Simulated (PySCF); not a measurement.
# BH8OPSi2: magnetic properties

Wanted: magnetic properties for BH8OPSi2 (`BP[SiH2]O[SiH3]`).

Computed with PySCF 2.14.0 and routines of our own; the level stands in each step. Atoms count from 0.

## 1. The system as given

13 atoms, charge 0, multiplicity 1; geometry from: GFN2-xTB.

## 2. Magnetic properties: GIAO PBE0/pcSseg-1

What the job is given:

```
{"job": {"kind": "mag", "xc": "PBE0", "basis": "pcSseg-1", "isotopologues": 2}, "charge": 0, "multiplicity": 1}
B      3.094365     0.340473    -0.027259
P      1.362573     0.771394     0.347338
Si     0.145473    -0.854783    -0.560931
O     -1.394835    -0.377412    -0.596607
Si    -2.807120     0.164679    -0.000832
H      3.841016     1.136301    -0.444749
H      3.474312    -0.723233     0.281601
H      1.093436     1.840283    -0.485181
H      0.426841    -1.159382    -1.965565
H      0.265862    -2.024713     0.309098
H     -3.522896     0.621945    -1.188431
H     -2.534819     1.242993     0.945585
H     -3.448596    -0.978058     0.645709
```

With the program's defaults for keys left out, this is: GIAO PBE0/pcSseg-1 magnetisability, rotational g tensor and spin-rotation constants, non-relativistic, gas phase.

Command:

```sh
OMP_NUM_THREADS=1 python excited_run.py task.json out
```

This one command runs all jobs of the session in turn.

Log:

```text
coarse grid: 12008 points
cycle   1  E = -1024.5865767636  dE =  3.134e-01  |g| = 7.558e-01  |ddm| = 3.225e+00
cycle   2  E = -1024.3979911164  dE =  1.886e-01  |g| = 1.250e+00  |ddm| = 1.586e+00
cycle   3  E = -1024.6872496320  dE = -2.893e-01  |g| = 8.801e-02  |ddm| = 1.148e+00
cycle   4  E = -1024.6887763879  dE = -1.527e-03  |g| = 4.031e-02  |ddm| = 1.507e-01
cycle   5  E = -1024.6893242579  dE = -5.479e-04  |g| = 8.359e-03  |ddm| = 5.854e-02
cycle   6  E = -1024.6893456172  dE = -2.136e-05  |g| = 2.328e-03  |ddm| = 1.362e-02
cycle   7  E = -1024.6893471714  dE = -1.554e-06  |g| = 4.440e-04  |ddm| = 3.527e-03
final grid: 101176 points
cycle   8  E = -1024.7264470173  dE = -1.735e-05  |g| = 7.048e-03  |ddm| = 1.879e-02
cycle   9  E = -1024.7264346052  dE =  1.241e-05  |g| = 1.069e-02  |ddm| = 1.288e-02
cycle  10  E = -1024.7264564322  dE = -2.183e-05  |g| = 6.799e-04  |ddm| = 8.543e-03
cycle  11  E = -1024.7264565215  dE = -8.932e-08  |g| = 1.638e-04  |ddm| = 7.335e-04
cycle  12  E = -1024.7264565304  dE = -8.950e-09  |g| = 5.429e-05  |ddm| = 2.924e-04
cycle  13  E = -1024.7264565314  dE = -1.014e-09  |g| = 7.735e-06  |ddm| = 8.534e-05
cycle  14  E = -1024.7264565314  dE = -1.137e-11  |g| = 2.546e-06  |ddm| = 1.433e-05
converged SCF energy = -1024.7264565314

Magnetisability tensor (1e-30 J/T^2)
    -1080.73       62.87      -43.10
       62.87     -873.06     -107.54
      -43.10     -107.54    -1084.42
isotropic -1012.74   principal values   -1135.93  -1094.76   -807.51
isotropic susceptibility -60.988 1e-6 cm^3/mol

Inertial axes            a          b          c
rot. const./GHz      6.6859     1.0422     0.9335
chi total           -64.592    -61.326    -57.048
chi diamagnetic    -303.118  -1241.440  -1368.253
chi paramagnetic    238.526   1180.113   1311.206
quadrupole/D A       -0.117      0.508     -0.391
g nuclear            0.6389     0.5588     0.5564
g electronic        -0.7492    -0.5778    -0.5750
g total             -0.1103    -0.0190    -0.0186

Spin-rotation constants (kHz, H = +C I.J)
atom  isotope        aa         bb         cc
  0    11B        2.770      0.342      0.324
  1    31P        6.736      1.353      1.356
  5     1H        0.056     -0.063     -0.002
  6     1H       -0.468      0.011     -0.002
  7     1H       -0.707     -0.078      0.007
  8     1H       -0.599     -0.025     -0.002
  9     1H       -0.573     -0.064      0.031
 10     1H       -0.375     -0.094      0.019
 11     1H       -0.515      0.038     -0.079
 12     1H       -0.371     -0.066     -0.006
  2   29Si*      -3.612     -0.631     -0.598
  3    17O*      -0.756     -0.039     -0.021
  4   29Si*      -3.627     -0.612     -0.567
* in the singly substituted isotopologue

Isotopologues: g along a, b, c
2H    at 5,6,7,8,9,10,1    -0.0864    -0.0170    -0.0161
10B   at 0                 -0.1103    -0.0194    -0.0190
```

Run time: 9 s. Hardware: 1 thread of AMD EPYC 9R45, shared host; peak memory 0.77 GiB.

Key values:

```tsv
quantity	value
magnetisability	-1013·10⁻³⁰ J/T²
molar susceptibility	-61.0·10⁻⁶ cm³/mol
rotational g (a, b, c)	-0.1103, -0.0190, -0.0186
```

## 3. Magnetic properties: GIAO BHandHLYP/def2-SVP in chloroform

Settings changed since step 2:

```diff
@@ -1,2 +1,2 @@
-{"job": {"kind": "mag", "xc": "PBE0", "basis": "pcSseg-1", "isotopologues": 2}, "charge": 0, "multiplicity": 1}
+{"job": {"kind": "mag", "xc": "BHandHLYP", "basis": "def2-SVP", "solvent": "chloroform"}, "charge": 0, "multiplicity": 1}
 B      3.094365     0.340473    -0.027259
```

Method: GIAO BHandHLYP/def2-SVP magnetisability, non-relativistic, IEF-PCM chloroform.

Log:

```text
coarse grid: 12008 points
cycle   1  E = -1024.6775379309  dE =  2.918e-01  |g| = 6.683e-01  |ddm| = 3.318e+00
cycle   2  E = -1024.6461513559  dE =  3.139e-02  |g| = 8.074e-01  |ddm| = 1.119e+00
cycle   3  E = -1024.7683275750  dE = -1.222e-01  |g| = 4.580e-02  |ddm| = 6.488e-01
cycle   4  E = -1024.7688915583  dE = -5.640e-04  |g| = 1.511e-02  |ddm| = 7.861e-02
cycle   5  E = -1024.7689804925  dE = -8.893e-05  |g| = 2.602e-03  |ddm| = 2.538e-02
cycle   6  E = -1024.7689837350  dE = -3.243e-06  |g| = 6.351e-04  |ddm| = 4.772e-03
final grid: 101176 points
cycle   7  E = -1024.8537937570  dE = -5.291e-06  |g| = 7.497e-04  |ddm| = 7.841e-03
cycle   8  E = -1024.8537938906  dE = -1.336e-07  |g| = 5.802e-04  |ddm| = 1.877e-03
cycle   9  E = -1024.8537939629  dE = -7.228e-08  |g| = 1.497e-04  |ddm| = 5.782e-04
cycle  10  E = -1024.8537939681  dE = -5.239e-09  |g| = 4.480e-05  |ddm| = 1.974e-04
cycle  11  E = -1024.8537939688  dE = -7.326e-10  |g| = 7.980e-06  |ddm| = 7.457e-05
converged SCF energy = -1024.8537939688

Magnetisability tensor (1e-30 J/T^2)
    -1078.50       56.83      -45.15
       56.83     -889.83     -103.53
      -45.15     -103.53    -1092.79
isotropic -1020.37   principal values   -1144.10  -1090.18   -826.83
isotropic susceptibility -61.448 1e-6 cm^3/mol

Inertial axes            a          b          c
rot. const./GHz      6.6859     1.0422     0.9335
chi total           -64.545    -61.934    -57.866
chi diamagnetic    -302.448  -1241.012  -1367.974
chi paramagnetic    237.903   1179.078   1310.107
quadrupole/D A       -0.476      0.561     -0.086
```

Run time: 6.5 s. Hardware: 1 thread of AMD EPYC 9R45, shared host; peak memory 0.68 GiB.

From this job:

```tsv
quantity	value
magnetisability	-1020·10⁻³⁰ J/T²
molar susceptibility	-61.4·10⁻⁶ cm³/mol
```

## 4. Magnetic properties: GIAO B97-D/pcSseg-1 in acetonitrile, grid 4

Settings changed since step 3:

```diff
@@ -1,2 +1,2 @@
-{"job": {"kind": "mag", "xc": "BHandHLYP", "basis": "def2-SVP", "solvent": "chloroform"}, "charge": 0, "multiplicity": 1}
+{"job": {"kind": "mag", "xc": "B97-D", "basis": "pcSseg-1", "grid": 4, "solvent": "acetonitrile"}, "charge": 0, "multiplicity": 1}
 B      3.094365     0.340473    -0.027259
```

Method: GIAO B97-D/pcSseg-1 magnetisability, non-relativistic, IEF-PCM acetonitrile.

Log:

```text
coarse grid: 12008 points
cycle   1  E = -1024.9666799685  dE =  3.083e-01  |g| = 9.090e-01  |ddm| = 3.316e+00
cycle   2  E = -1024.2917509548  dE =  6.749e-01  |g| = 2.001e+00  |ddm| = 2.921e+00
cycle   3  E = -1025.1117133726  dE = -8.200e-01  |g| = 1.856e-01  |ddm| = 2.505e+00
cycle   4  E = -1025.1181404950  dE = -6.427e-03  |g| = 1.074e-01  |ddm| = 3.616e-01
cycle   5  E = -1025.1221516425  dE = -4.011e-03  |g| = 2.723e-02  |ddm| = 1.535e-01
cycle   6  E = -1025.1223861674  dE = -2.345e-04  |g| = 8.697e-03  |ddm| = 4.481e-02
cycle   7  E = -1025.1224081455  dE = -2.198e-05  |g| = 1.366e-03  |ddm| = 1.230e-02
cycle   8  E = -1025.1224086629  dE = -5.174e-07  |g| = 4.378e-04  |ddm| = 2.169e-03
final grid: 268944 points
cycle   9  E = -1025.1536755545  dE = -6.048e-05  |g| = 7.773e-03  |ddm| = 2.690e-02
cycle  10  E = -1025.1536643541  dE =  1.120e-05  |g| = 8.439e-03  |ddm| = 1.401e-02
cycle  11  E = -1025.1536803276  dE = -1.597e-05  |g| = 3.746e-03  |ddm| = 1.198e-02
cycle  12  E = -1025.1536831785  dE = -2.851e-06  |g| = 6.613e-04  |ddm| = 3.196e-03
cycle  13  E = -1025.1536833074  dE = -1.290e-07  |g| = 5.372e-05  |ddm| = 7.245e-04
cycle  14  E = -1025.1536833080  dE = -6.082e-10  |g| = 1.835e-05  |ddm| = 8.611e-05
converged SCF energy = -1025.1536833080

Magnetisability tensor (1e-30 J/T^2)
    -1059.71       57.76      -42.09
       57.76     -870.10      -99.61
      -42.09      -99.61    -1066.27
isotropic -998.70   principal values   -1115.07  -1071.99   -809.03
isotropic susceptibility -60.143 1e-6 cm^3/mol

Inertial axes            a          b          c
rot. const./GHz      6.6859     1.0422     0.9335
chi total           -63.382    -60.489    -56.558
chi diamagnetic    -302.960  -1242.656  -1369.460
chi paramagnetic    239.578   1182.167   1312.901
quadrupole/D A       -1.668      1.292      0.376
```

Wall time 15 s (1 thread of AMD EPYC 9R45, shared host); peak memory 0.58 GiB.

In short:

```tsv
quantity	value
magnetisability	-999·10⁻³⁰ J/T²
molar susceptibility	-60.1·10⁻⁶ cm³/mol
```

## 5. Results

```
                                           quantity                      value
       magnetisability (step 2, GIAO PBE0/pcSseg-1)           -1013·10⁻³⁰ J/T²
  molar susceptibility (step 2, GIAO PBE0/pcSseg-1)         -61.0·10⁻⁶ cm³/mol
rotational g (a, b, c) (step 2, GIAO PBE0/pcSseg-1)  -0.1103, -0.0190, -0.0186
```

The values above hold for this geometry and these levels alone. Vibrational averaging and real surroundings are missing from these values.
